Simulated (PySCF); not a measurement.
# SiHBr (SMILES [SiH]Br): levels of theory compared

Aim: a comparison of 3 runs (r2SCAN/STO-3G, CCSDT/STO-3G, NEVPT2(2,2)/STO-3G) of SiHBr. 

Program for the calculation: PySCF 2.14.0.

4 further runs of the same task are left out: 4 set aside as unsound or not needed.

## Step 1: The molecule

The species is SiHBr (3 atoms), meant as a singlet with charge 0. SMILES: `[SiH]Br`. The Si1–H3 distance was set to 1.833 Å, away from the relaxed value.

Bond lengths: Si1–Br2 2.245 Å. A long bond or contact: Si1–H3 1.833 Å.

## Step 2: A single-point energy at r2SCAN/STO-3G (run 1)

The input, job.py:

```python
from pyscf import gto, dft

mol = gto.Mole()
mol.atom = [
    ('Si', (-0.604219, 0.823956, -0.255598)),
    ('Br', (1.361381, 0.703556, 0.821902)),
    ('H', (-0.727100, -0.988300, -0.498600)),
]
mol.spin = 0
mol.max_memory = 1860
mol.basis = 'sto-3g'
mol.verbose = 4
mol.build()

mf = dft.RKS(mol, xc='r2scan')
mf.conv_tol = 1e-10
mf.grids.level = 5
mf.kernel()
if not mf.converged:
    mf = mf.newton().run(mf.mo_coeff, mf.mo_occ)

e_tot = mf.e_tot
print('Final energy', e_tot)
```

The run is started by

```sh
$ OMP_NUM_THREADS=1 python job.py
```

Log:

```text
PySCF version 2.14.0

[... 72 lines left out ...]
converged SCF energy = -2832.74419740819
Final energy -2832.744197408187
```

Run time: 4.2 s. Hardware: 1 thread of Arm Neoverse V1, shared host; peak memory 0.22 GiB.

## Step 3: The energy at CCSDT/STO-3G (run 2)

The input, calc.py:

```python
from pyscf import gto, cc

mol = gto.Mole()
mol.atom = 'Si -0.604219 0.823956 -0.255598; Br 1.361381 0.703556 0.821902; H -0.727100 -0.988300 -0.498600'
mol.charge = 0
mol.max_memory = 1860
mol.verbose = 4
mol.basis = 'sto-3g'
mol.build()

myscf = mol.RHF()
myscf.conv_tol = 1e-10
myscf.kernel()
if not myscf.converged:
    myscf = myscf.newton().run(myscf.mo_coeff, myscf.mo_occ)

mycc = cc.CCSDT(myscf, frozen=14)
mycc.kernel()
energy = mycc.e_tot
print('E = %.10f Eh' % energy)
```

The run is started by

```sh
$ OMP_NUM_THREADS=1 python calc.py
```

Log:

```text
PySCF version 2.14.0

[... 55 lines left out ...]
converged SCF energy = -2830.78912871243
[... 16 lines left out ...]
WARN: A large `blksize` is being used, which may cause large memory consumption
[... 12 lines left out ...]
Init t2, MP2 energy = -2830.833450668688  E_corr(MP2) -0.044321956257
[... 15 lines left out ...]
RCCSDT converged
[... 3 lines left out ...]
E = -2830.8574148166 Eh
```

Run time: 1.7 s. Hardware: 1 thread of Arm Neoverse V1, shared host; peak memory 0.12 GiB.

## Step 4: The energy at NEVPT2(2,2)/STO-3G (run 3)

The input, input.xyz:

```xyz
3

Si    -0.604219     0.823956    -0.255598
Br     1.361381     0.703556     0.821902
H     -0.727100    -0.988300    -0.498600
```

The input, calc.py:

```python
import numpy
from pyscf import gto, scf, mp, mcscf, mrpt

system = gto.M(
    atom='input.xyz',
    basis='sto-3g',
    verbose=3,
    charge=0,
    spin=0,
    max_memory=1860,
)

mf = scf.RHF(system)
mf.conv_tol = 1e-10
mf.kernel()
if not mf.converged:
    mf = mf.newton().run(mf.mo_coeff, mf.mo_occ)

pt = mp.MP2(scf.addons.convert_to_uhf(mf)).run()
noons, natorbs = mcscf.addons.make_natural_orbitals(pt)
print('natural occupations', numpy.round(noons[:40], 4))
cas = mcscf.CASSCF(mf, 2, 2)
cas.fix_spin_(ss=0.0)
cas.natorb = True
cas.kernel(natorbs)
e_pt2 = mrpt.NEVPT(cas).kernel()
e_tot = cas.e_tot + e_pt2
print('Final energy', e_tot)
```

The run is started by

```sh
$ OMP_NUM_THREADS=1 python calc.py
```

Log:

```text
converged SCF energy = -2830.78912871243
E(UMP2) = -2830.83636308547  E_corr = -0.0472343730386287
E(SCS-UMP2) = -2830.84227946401  E_corr = -0.0531507515832117
natural occupations [2.     2.     2.     2.     2.     2.     2.     2.     2.     2.
 2.     2.     2.     2.     2.     2.     1.9999 1.9998 1.9998 1.9996
 1.999  1.9937 1.9891 1.9819 1.9703 0.0316 0.0178 0.0176]
CASSCF energy = -2830.82104637406
CASCI E = -2830.82104637406  E(CI) = -1.14355830511886  S^2 = 0.0000000
Sr    (-1)',   E = 0.00000000000032
Si    (+1)',   E = 0.00000000007119
Sijrs (0)  ,   E = -0.02183438891135
Sijr  (+1) ,   E = -0.00243160249195
Srsi  (-1) ,   E = -0.00016693363608
Srs   (-2) ,   E = -0.00006606968900
Sij   (+2) ,   E = -0.00080355640154
Sir   (0)' ,   E = -0.00167553200303
Nevpt2 Energy = -0.026978083061444
Final energy -2830.848024457118
```

Wall time 1.1 s (1 thread of Arm Neoverse V1, shared host); peak memory 0.12 GiB.

## Step 5: Overview of the runs

| run | level | integration grid | frozen core orbitals | energy (Eh) | dipole moment (D) of the reference | HOMO energy (eV) | LUMO energy (eV) | wall time |
| --- | --- | --- | --- | --- | --- | --- | --- | --- |
| 1 | r2SCAN/STO-3G | 5 | – | -2832.744197 | 1.58 | -2.89 | -0.17 | 4.2 s |
| 2 | CCSDT/STO-3G | – | 14 | -2830.857415 | 2.45 | -6.49 | 4.82 | 1.7 s |
| 3 | NEVPT2(2,2)/STO-3G | – | – | -2830.848024 | 2.45 | -6.49 | 4.82 | 1.1 s |

## Step 6: What came out

| quantity | value |
| --- | --- |
| run 3: total energy | -2830.84802 Eh |
| run 3: dipole moment (Hartree–Fock density) | 2.45 D |
| run 3: HOMO energy (Hartree–Fock orbitals) | -6.49 eV |
| run 3: LUMO energy (Hartree–Fock orbitals) | 4.82 eV |
| run 3: HOMO–LUMO gap (Hartree–Fock orbitals) | 11.30 eV |

What this shows: In runs 1, 2, 3 the basis is minimal, so the values are rough. All runs together took 7 s, the longest 4.2 s.
